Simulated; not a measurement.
**An In vacancy in spinel CdIn2S4, 55 atoms, charge −3**

How high is the barrier for this jump? The start is relaxed, a band joins it to the far end, and PBEsol and HSE06 are the levels used.

Method: density functional theory, PAW datasets, plane waves.

**1. The system as built**

55 atoms (8 Cd, 15 In, 32 S); a = 10.849 Å, b = 10.849 Å, c = 10.849 Å, α = 90.00°, β = 90.00°, γ = 90.00°. All atoms were shaken off their sites by about 0.02 Å along each axis. Defect site 1: (0.500, 0.500, 0.500).

Steps to follow: (2) PBEsol relaxation at the single k point (¼, ¼, ¼), on 1 × NVIDIA GB200 with 8 threads of Arm Neoverse-V2; (3) HSE06 single point at the single k point (¼, ¼, ¼), on 1 × NVIDIA GB200 with 8 threads of Arm Neoverse-V2; (4) PBEsol band at the single k point (¼, ¼, ¼), on 1 × NVIDIA GB200 with 8 threads of Arm Neoverse-V2; (5) HSE06 single point at the single k point (¼, ¼, ¼), on 1 × NVIDIA GB200 with 8 threads of Arm Neoverse-V2.

**2. Relaxation of the positions (PBEsol)**

in.yaml

```yaml
crystal:
  lattice:
    - [10.849486, 0.000000, 0.000000]
    - [0.000000, 10.849486, 0.000000]
    - [0.000000, 0.000000, 10.849486]
  atoms:
    - { symbol: Cd, position: [0.875990, 0.375287, 0.371212] }
    - { symbol: Cd, position: [0.375916, 0.876039, 0.376912] }
    - { symbol: Cd, position: [0.374694, 0.376122, 0.877017] }
    - { symbol: Cd, position: [0.128069, 0.124208, 0.123870] }
    - { symbol: Cd, position: [0.875401, 0.877578, 0.870155] }
    - { symbol: Cd, position: [0.620939, 0.620267, 0.125618] }
    - { symbol: Cd, position: [0.623472, 0.123714, 0.624760] }
    - { symbol: Cd, position: [0.126542, 0.626358, 0.627559] }
    - { symbol: In, position: [0.496603, 0.004655, 0.001508] }
    - { symbol: In, position: [0.752559, 0.252961, 0.002429] }
    - { symbol: In, position: [0.747362, 0.998283, 0.250899] }
    - { symbol: In, position: [0.001440, 0.500185, 0.002248] }
    - { symbol: In, position: [0.248919, 0.749943, 0.000004] }
    - { symbol: In, position: [0.001052, 0.000030, 0.499926] }
    - { symbol: In, position: [0.252250, 0.252193, 0.497196] }
    - { symbol: In, position: [0.248198, 0.496426, 0.249516] }
    - { symbol: In, position: [0.498049, 0.249570, 0.249261] }
    - { symbol: In, position: [0.752623, 0.750011, 0.498057] }
    - { symbol: In, position: [0.249092, 0.000587, 0.748184] }
    - { symbol: In, position: [0.749011, 0.497376, 0.752180] }
    - { symbol: In, position: [0.000795, 0.748707, 0.249998] }
    - { symbol: In, position: [0.996852, 0.247973, 0.750016] }
    - { symbol: In, position: [0.500127, 0.750590, 0.751374] }
    - { symbol: S, position: [0.509398, 0.008743, 0.238845] }
    - { symbol: S, position: [0.741360, 0.242191, 0.238310] }
    - { symbol: S, position: [0.508306, 0.242264, 0.005805] }
    - { symbol: S, position: [0.738727, 0.008186, 0.008099] }
    - { symbol: S, position: [0.009603, 0.510555, 0.239999] }
    - { symbol: S, position: [0.242788, 0.742772, 0.240173] }
    - { symbol: S, position: [0.010944, 0.742311, 0.010603] }
    - { symbol: S, position: [0.240065, 0.507427, 0.010636] }
    - { symbol: S, position: [0.013349, 0.007150, 0.743285] }
    - { symbol: S, position: [0.242521, 0.238803, 0.740274] }
    - { symbol: S, position: [0.009364, 0.241370, 0.509678] }
    - { symbol: S, position: [0.240380, 0.009965, 0.511993] }
    - { symbol: S, position: [0.259150, 0.260519, 0.258416] }
    - { symbol: S, position: [0.491864, 0.491838, 0.258642] }
    - { symbol: S, position: [0.491120, 0.257592, 0.489943] }
    - { symbol: S, position: [0.259583, 0.490347, 0.493539] }
    - { symbol: S, position: [0.506651, 0.507848, 0.740514] }
    - { symbol: S, position: [0.741274, 0.742337, 0.741497] }
    - { symbol: S, position: [0.511073, 0.740432, 0.511720] }
    - { symbol: S, position: [0.740724, 0.511958, 0.509524] }
    - { symbol: S, position: [0.757913, 0.760397, 0.259974] }
    - { symbol: S, position: [0.990454, 0.992006, 0.261171] }
    - { symbol: S, position: [0.995022, 0.758176, 0.486456] }
    - { symbol: S, position: [0.758817, 0.989615, 0.492370] }
    - { symbol: S, position: [0.758512, 0.259989, 0.758922] }
    - { symbol: S, position: [0.992846, 0.491963, 0.757734] }
    - { symbol: S, position: [0.991869, 0.260071, 0.987411] }
    - { symbol: S, position: [0.762424, 0.490755, 0.993010] }
    - { symbol: S, position: [0.255890, 0.757972, 0.759340] }
    - { symbol: S, position: [0.488499, 0.992494, 0.759286] }
    - { symbol: S, position: [0.491273, 0.761549, 0.989697] }
    - { symbol: S, position: [0.261978, 0.992027, 0.992458] }
  symmetry: { detect: false }
kpoints:
  mp_grid: { grid: [1, 1, 1], shift: [0.25, 0.25, 0.25] }
hamiltonian:
  xc: pbesol
total_charge: -3
scf:
  occupations: { method: fermi_dirac, width: 0.01 }
relax:
  f_tol: 0.03
  max_steps: 80
  escape_saddle: false
  adjacent_minimum: "off"
output:
  forces: true
  eigenvalues: true
  populations: true
  charged_corrections: { epsilon: 17 }
```

Launch:

```
$ dft run in.yaml --threads 8 --pin off --max-ram 118750MiB --runs-dir r --events-out ev --progress --plain --backend cuda --devices 0, --max-vram 170GiB
```

After this run come: Single point with HSE06; The band; Single point with HSE06.

Before running it: what results should come out? Wanted: for each run, top filled to lowest empty.

The runs gave:

| level | time | top filled to lowest empty (eV) |
| --- | --- | --- |
| PBEsol, relaxation | 4.7 s (GPU) | 2.04 |
| HSE06 | 18 s (GPU) | 3.11 |
| HSE06, at the band's top | 20 s (GPU) | 2.99 |

```
                   quantity                             value
                 relaxation  4 recorded steps, 0.89 eV gained
              largest shift                     0.22 Å (In16)
barrier forwards, backwards                     0.71, 0.71 eV
                       jump                      In by 3.49 Å
            band iterations                                11
    top less start by HSE06                           0.72 eV
```

**In words.** The relaxation lowers the energy by 0.89 eV; the largest shift is 0.22 Å (In16). The PBEsol barrier is 0.71 eV forwards and 0.71 eV back, about 27 times kT at 300 K, without charge corrections. The cell's size and k points aren't converged for it. The top is a first-order saddle. On the same two geometries HSE06 gives 0.72 eV. At the same k points, PBEsol gives a spacing 1.07 eV smaller than the 3.11 eV of HSE06. In a defect cell this spacing can involve defect levels, so it need not be the gap.
